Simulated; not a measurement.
# Ta3H8: properties of a relaxed candidate, part 3 of 4

Aim: for this structure of Ta3H8, compute bands, density of states and charges, tighten the relaxation, test it by its phonons and repeat the electronic structure at other levels of theory.

DFT PBE, scalar-relativistic, plane waves, PAW.

**5. Phonon dispersion**

File input.yaml:

```yaml
crystal:
  lattice:
    - [4.3991614389, 0.0, 0.0]
    - [0.0, 4.3991614389, 0.0]
    - [0.0, 0.0, 4.3991614389]
  atoms:
    - { symbol: Ta, position: [0.5, 0.0, 0.0] }
    - { symbol: Ta, position: [0.0, 0.5, 0.0] }
    - { symbol: Ta, position: [0.0, 0.0, 0.5] }
    - { symbol: H, position: [0.7327149144, 0.7327149144, 0.7327149144] }
    - { symbol: H, position: [0.2672850856, 0.2672850856, 0.7327149144] }
    - { symbol: H, position: [0.2672850856, 0.7327149144, 0.2672850856] }
    - { symbol: H, position: [0.7327149144, 0.2672850856, 0.2672850856] }
    - { symbol: H, position: [0.7327149144, 0.7327149144, 0.2672850856] }
    - { symbol: H, position: [0.2672850856, 0.2672850856, 0.2672850856] }
    - { symbol: H, position: [0.7327149144, 0.2672850856, 0.7327149144] }
    - { symbol: H, position: [0.2672850856, 0.7327149144, 0.7327149144] }
basis:
  ecutwfc: 420
kpoints:
  mp_grid: { grid: [8, 8, 8] }
hamiltonian:
  xc: pbe
scf:
  occupations: { method: fermi_dirac, width: 0.15 }
output:
  eigenvalues: true
phonons:
  method: dfpt
  qmesh: [2, 2, 2]
  temperatures: { t_max: 1000, t_step: 100 }
  qpath:
    path:
      - [[0.0, 0.0, 0.0], [0.0, 0.5, 0.0], [0.5, 0.5, 0.0], [0.0, 0.0, 0.0], [0.5, 0.5, 0.5], [0.0, 0.5, 0.0]]
      - [[0.5, 0.5, 0.5], [0.5, 0.5, 0.0]]
    npoints: 8
```

Command:

```
> dft run input.yaml --threads 4 --pin off --max-ram 8192MiB --backend cpu --events-out ev --progress --plain --runs-dir out
```

The log of the run:

```text
Warning: RAYON_NUM_THREADS=4 ignored (pool sized by the plan → 4); use --threads N
band count auto-derived: 36 (N_el = 47.0; filled up to band 24; 35 by the electrons, moments and atoms)
Engine: dft, x86_64-unknown-linux-gnu
Pseudopotentials: kind: paw
Pseudopotential: Ta, paw, valence charge 13, recommended cutoff 420 eV (normal), Ta.paw
Pseudopotential: H, paw, valence charge 1, recommended cutoff 420 eV (normal), H.paw
Functional definition: PBE
  parameter kappa = 0.804
  parameter beta = 0.06672455060314922
  exchange = pbe_x(kappa = kappa, mu = beta*pi^2/3)
  correlation = pbe_c(beta = beta)
Crystal: 11 atoms, lattice volume = 85.135 Å³
Basis set: ecut = 420 eV, 1743 PW (Γ), exchange–correlation on 60×60×60 points (8 copies of the dense FFT grid, shifted against one another)
Bands: 36, of which v1, the nominal top of the filled ones, is band 24 counted from 1 (23 counted from 0)
Symmetry: 48 space group operations
k-points: 35 of 512
Non-local potential: Ta, projectors of the file, l = 0: 3, l = 1: 2, l = 2: 2, l = 3: 1
Non-local potential: H, projectors of the file, l = 0: 2, l = 1: 1
PAW form: soft (Blöchl's): semilocal exchange-correlation on the pseudo side does not see the compensation charge
PAW one-centre angular grid: Ta, 590 points (default); XC on 64 Gauss nodes
PAW one-centre angular grid: H, 110 points (default); XC on 64 Gauss nodes
Initial density: superposition of atomic densities (neutral atoms: chi_scale 0, normalization atom), corrected by the library's trained network
Initial wavefunctions: pseudopotential atomic-orbital guess
Functional: x = pbe(κ = 0.804, μ = 0.2195149727645171), c = pbe(β = 0.06672455060314922)
SCF iter   1: F=—  HF=-29924.992857 eV  |F-HF|=—  |Δ(HF+E_count)|=         —  Δρ=7.35e-3  dr2=3.10e-2  ethr=1.77e-3  ⟨swp⟩=5.5  Hψ=5484  notcnv=0  defer=3
preconditioner: auto → Kerker (q_TF=auto, 2.471 Å⁻¹)  [metal: Δε(μ)=0.031 eV  Ē_g=8.788 eV  σ=0.150 eV  W_gap=0.05  n_scr=18 (ndim 8)  ℏωp=19.3 eV  f_vac=0.005  D(μ)=2.84/eV (n_scr^D=18)]
SCF iter   2: F=—  HF=-29924.991699 eV  |F-HF|=—  |Δ(HF+E_count)|=   1.16e-3  Δρ=4.39e-3  dr2=1.25e-2  ethr=6.59e-5  ⟨swp⟩=1.0  Hψ=1540  notcnv=0  defer=3
SCF iter   3: F=—  HF=-29924.990236 eV  |F-HF|=—  |Δ(HF+E_count)|=   1.46e-3  Δρ=4.78e-4  dr2=2.04e-4  ethr=2.66e-5  ⟨swp⟩=2.3  Hψ=1579  notcnv=0  defer=3
SCF iter   4: F=—  HF=-29924.990262 eV  |F-HF|=—  |Δ(HF+E_count)|=   2.67e-5  Δρ=1.19e-4  dr2=1.35e-5  ethr=4.34e-7  ⟨swp⟩=2.2  Hψ=1724  notcnv=0  defer=3
SCF iter   5: F=—  HF=-29924.990267 eV  |F-HF|=—  |Δ(HF+E_count)|=   5.16e-6  Δρ=3.17e-5  dr2=9.24e-7  ethr=2.87e-8  ⟨swp⟩=2.1  Hψ=1629  notcnv=0  defer=3
SCF iter   6: F=—  HF=-29924.990271 eV  |F-HF|=—  |Δ(HF+E_count)|=   3.85e-6  Δρ=6.43e-6  dr2=7.74e-8  ethr=1.97e-9  ⟨swp⟩=2.0  Hψ=1635  notcnv=0  defer=3
SCF iter   7: F=—  HF=-29924.990271 eV  |F-HF|=—  |Δ(HF+E_count)|=   6.38e-8  Δρ=2.33e-6  dr2=9.94e-9  ethr=1.65e-10  ⟨swp⟩=2.0  Hψ=1634  notcnv=0  defer=3
SCF iter   8: F=—  HF=-29924.990271 eV  |F-HF|=—  |Δ(HF+E_count)|=   6.12e-9  Δρ=4.23e-7  dr2=9.86e-11  ethr=2.11e-11  ⟨swp⟩=2.0  Hψ=1638  notcnv=0  defer=3
SCF iter   9: F=-29924.990271 eV  HF=-29924.990271 eV  |F-HF|=7.28e-12  |Δ(HF+E_count)|=  9.46e-11  Δρ=5.28e-8  dr2=1.54e-12  ethr=1.00e-12  ⟨swp⟩=10.3  Hψ=5460  notcnv=0
SCF 1 converged in 9 iterations: F = -29924.990271 eV  dr2 = 1.54e-12
phonons: the bands overlap, so this run is a metal and interpolates without the dipole-dipole term. If the crystal is really an insulator or semiconductor, its LO-TO splitting is missing
NSCF: frozen V_eff on 35 k-points
NSCF: frozen V_eff on 260 k-points
DFPT response loops at q = (0, 0, 0) (fractional): preconditioner auto → Kerker (q_TF=auto, 2.471 Å⁻¹) (partly filled bands, converged f_vac=0.006); β = 1.00, the filter's whole step (`scf.mixing.beta` (0.50) is not read by the response loops under this deck's `scf.mixing.preconditioner`; to damp them name `kerker` or `kerker_dos`, under which they read `scf.mixing.beta`, and type it under 1.00, their step now; both keys bind the ground state too); Broyden in place of MSR1
NSCF: frozen V_eff on 520 k-points
DFPT response loops at q = (0, 0, -0.5) (fractional): mixed as the last ones told, above
NSCF: frozen V_eff on 520 k-points
DFPT response loops at q = (0, -0.5, -0.5) (fractional): mixed as the last ones told, above
NSCF: frozen V_eff on 520 k-points
DFPT response loops at q = (-0.5, -0.5, -0.5) (fractional): mixed as the last ones told, above
SCF converged after 9 iterations
Free energy (F): -29924.990271 eV
Harris-Foulkes:  -29924.990271 eV  (|F-HF|=7.28e-12)
Internal energy: -29924.775063 eV  (E = F + TS)
E sigma→0 (E₀):  -29924.882667 eV
Entropy (-TS):   -0.215208 eV (-19.564 meV/atom)
Fermi energy:    13.241943 eV
--- Per-component energies (eV) ---
  E_band       = -539.958625
  E_kinetic    = 1211.376397
  E_local      = -2497.378091  (includes V_loc(G=0)·N_el)
  E_nonlocal   = 53.981469
  E_hartree    = 872.957220
  E_xc         = -729.714963
  E_vxc        = -708.510721  (∫ρ·V_xc dr)
  E_paw        = -25194.519594  (= ΣΔE_a)
  E_vpaw       = -345.332006  (= ΣTr[D̂ρ^β])
  E_aug_tail   = -0.010092  (compensation charges beyond the density's cutoff)
  E_ewald      = -3641.467409
  E_smearing   = -0.215208  (= −TS)
  E_closure    = 0.000000  (closes the sum)
  Σ components = -29924.990271   (vs F -29924.990271, Δ=0.00e0)
--- Band table (eV; the first three rows and the last of 35) ---
  k-point 0: bands = ["-55.4138", "-55.3595", "-55.3595", "-22.2307", "-22.2307", "-22.2307", "-21.8520", "-21.8520", "-21.8520", "-21.7108", "-21.7108", "-21.7108", "1.6805", "6.4138", "6.4138", "6.4138", "8.2507", "8.2507", "8.2507", "8.2572", "9.7012", "9.7012", "13.2999", "13.2999", "13.2999", "13.5013", "15.8993", "15.8993", "17.2356", "17.4016", "17.4016", "17.4016", "20.4344", "20.6548", "20.6548", "20.6548"]
  k-point 1: bands = ["-55.4119", "-55.3613", "-55.3594", "-22.2193", "-22.2193", "-22.2129", "-21.8566", "-21.8566", "-21.8530", "-21.7327", "-21.7184", "-21.7184", "1.8351", "6.4359", "6.4359", "6.5135", "7.4717", "8.2120", "8.2120", "8.5403", "9.8747", "10.1973", "11.9174", "13.3930", "13.3930", "15.0221", "15.5735", "15.8876", "16.8681", "17.1243", "17.1243", "17.4030", "19.2350", "20.5734", "20.8083", "20.8083"]
  k-point 2: bands = ["-55.4068", "-55.3664", "-55.3594", "-22.1887", "-22.1887", "-22.1612", "-21.8719", "-21.8719", "-21.8555", "-21.7939", "-21.7356", "-21.7356", "2.2871", "6.3313", "6.4892", "6.4892", "6.8016", "8.1235", "8.1235", "8.9158", "10.3744", "10.6243", "10.9714", "13.5957", "13.5957", "14.6953", "15.5675", "16.1855", "16.6917", "16.6917", "16.7204", "17.4063", "18.1630", "20.1704", "20.1704", "20.2095"]
  k-point 34: bands = ["-55.3774", "-55.3774", "-55.3774", "-22.4211", "-22.1351", "-22.1351", "-22.1351", "-21.7650", "-21.7650", "-21.6901", "-21.6901", "-21.6901", "4.5881", "5.0776", "5.0776", "5.0776", "8.1308", "8.1308", "8.1308", "8.8759", "12.1237", "12.1237", "12.1237", "13.4289", "13.4289", "13.4289", "14.4749", "14.4749", "17.0414", "17.0414", "17.0414", "18.4518", "19.0831", "19.0831", "19.0831", "19.4537"]
--- Phonons (Γ-DFPT): 3 representative perturbations + reference (Σ response iterations 9) ---
  ASR residual: 4.291e-4 → 0.000e0 eV/Å²; symmetrization residual: 3.849e-7 eV/Å²
  ASR residual per site (eV/Å²): 4.29e-4 4.29e-4 4.29e-4 2.00e-6 2.00e-6 2.00e-6 2.00e-6 2.00e-6 2.00e-6 2.00e-6 2.00e-6
  Γ frequencies (cm⁻¹): 0.00 0.00 0.00 115.53 115.53 115.53 131.43 131.43 131.43 978.74 978.74 978.74 983.43 1052.68 1052.68 1052.68 1099.21 1168.33 1168.33 1187.07 1187.07 1187.07 1313.33 1313.33 1313.33 1341.23 1341.23 1341.23 1352.30 1352.30 1352.30 1405.77 1405.77
--- Phonons (arbitrary-q DFPT): 4 irreducible q on the 2×2×2 mesh ---
  q = [0.0000, 0.0000, 0.0000] (star 1, of the zone-centre solve; hermiticity 4.55e-8, symmetrization 2.47e-13): -0.00 -0.00 0.00 115.53 115.53 115.53 131.43 131.43 131.43 978.74 978.74 978.74 983.43 1052.68 1052.68 1052.68 1099.21 1168.33 1168.33 1187.07 1187.07 1187.07 1313.33 1313.33 1313.33 1341.23 1341.23 1341.23 1352.30 1352.30 1352.30 1405.77 1405.77
  q = [0.0000, 0.0000, -0.5000] (star 3, 7 solved perturbations in 985 linear systems a pass and spin channel, the states on 260 of 512 k-point pairs; hermiticity 5.24e-8, symmetrization 1.35e-13): 58.43 58.43 96.58 96.58 114.05 116.47 116.47 123.61 130.11 935.54 975.58 975.58 1005.94 1038.77 1038.77 1067.47 1081.65 1155.56 1155.56 1161.34 1214.95 1243.38 1249.78 1249.78 1275.34 1290.22 1316.08 1369.23 1386.78 1386.78 1388.89 1388.89 1447.17
  q = [0.0000, -0.5000, -0.5000] (star 3, 7 solved perturbations in 985 linear systems a pass and spin channel, the states on 260 of 512 k-point pairs; hermiticity 1.84e-8, symmetrization 4.72e-14): 67.14 71.11 88.31 94.24 94.24 119.57 119.57 154.37 155.72 955.74 984.72 984.72 1037.17 1038.56 1039.12 1039.12 1075.52 1135.94 1172.68 1172.68 1196.08 1201.75 1241.39 1297.22 1297.22 1332.23 1332.23 1345.80 1361.97 1377.86 1394.51 1394.51 1410.52
  q = [-0.5000, -0.5000, -0.5000] (star 1, 3 solved perturbations in 350 linear systems a pass and spin channel, the states on 260 of 512 k-point pairs; hermiticity 2.80e-8, symmetrization 3.54e-13): 83.42 83.42 93.42 93.42 93.42 147.99 147.99 147.99 186.13 995.05 995.05 995.05 1014.88 1051.57 1051.57 1051.57 1078.73 1178.45 1178.45 1178.45 1230.89 1230.89 1250.52 1250.52 1250.52 1324.08 1324.08 1345.22 1345.22 1345.22 1413.01 1413.01 1413.01
  sum rule: each row above includes the acoustic sum rule's correction from the zone centre's row sums; it moved no ω² by more than (0.96 cm⁻¹)²
  mesh force constants: q→R imaginary residual 7.59e-18; ASR residual 4.291e-4 → 0.000e0 eV/Å²; symmetrization residual 1.066e-14 eV/Å²
  interpolated dispersion: 50 rows × 33 modes
  density of states and harmonic sums: on the 14×14×14 q-mesh, interpolated from the force constants of a 2×2×2 supercell (no non-analytic term)
  largest difference from the sums on the solved wave vectors: F 9.87e-2 eV, S 1.31e-4 and C_V 3.22e-5 eV/K
  zero-point energy: 1.845976 eV/cell   skipped modes (ω ≤ 0): 3   left out of the sums: 3.31e-5 of the cell's modes: C_V's classical limit lies that fraction below 3 k_B per atom; for a crystal, a wire or a layer, F and S can be off by more, and a phonons.interpolated_qmesh denser along its periods is the remedy for the sampling
```

Run time: 2.8 min. Hardware: 4 threads of Intel Xeon Platinum 8375C at 2.90GHz (Ice Lake), shared host; peak memory 1.9 GiB.

Frequencies at the path's corners, from the force constants of the 2×2×2 mesh (cm⁻¹):

```
point                                                                                                                                           frequencies
    X  58 58 97 97 114 116 116 124 130 936 976 976 1006 1039 1039 1068 1082 1156 1156 1161 1215 1243 1250 1250 1275 1290 1316 1369 1387 1387 1389 1389 1447
    M   67 71 88 94 94 120 120 154 156 956 985 985 1037 1039 1039 1039 1076 1136 1173 1173 1196 1202 1241 1297 1297 1332 1332 1346 1362 1378 1394 1394 1410
    R   83 83 93 93 93 148 148 148 186 995 995 995 1015 1052 1052 1052 1079 1178 1178 1178 1231 1231 1250 1250 1250 1324 1324 1345 1345 1345 1413 1413 1413
```

Phonon density of states in bins of 50 cm⁻¹:

| bin centre (cm⁻¹) | share of modes (%) |
| --- | --- |
| 25 | 1.4 |
| 75 | 10.5 |
| 125 | 13.9 |
| 175 | 1.4 |
| 225 | 0.0 |
| 275 | 0.0 |
| 325 | 0.0 |
| 375 | 0.0 |
| 425 | 0.0 |
| 475 | 0.0 |
| 525 | 0.0 |
| 575 | 0.0 |
| 625 | 0.0 |
| 675 | 0.0 |
| 725 | 0.0 |
| 775 | 0.0 |
| 825 | 0.0 |
| 875 | 0.0 |
| 925 | 1.2 |
| 975 | 8.5 |
| 1025 | 8.8 |
| 1075 | 5.7 |
| 1125 | 0.1 |
| 1175 | 11.0 |
| 1225 | 7.4 |
| 1275 | 6.3 |
| 1325 | 6.8 |
| 1375 | 11.2 |
| 1425 | 5.7 |
| 1475 | 0.0 |

phthermo.tsv, divided by the number of atoms:

```csv
T (K),F_vib (meV),S (k_B),C_V (k_B)
0,167.8,0.00,0.00
100,165.7,0.61,0.67
200,158.0,1.12,0.82
300,146.7,1.49,1.05
400,132.4,1.84,1.38
500,115.0,2.18,1.70
600,94.7,2.52,1.96
700,71.7,2.84,2.16
800,45.9,3.13,2.31
900,17.7,3.41,2.43
1000,-12.8,3.67,2.52
```

[end of part 3 of 4]
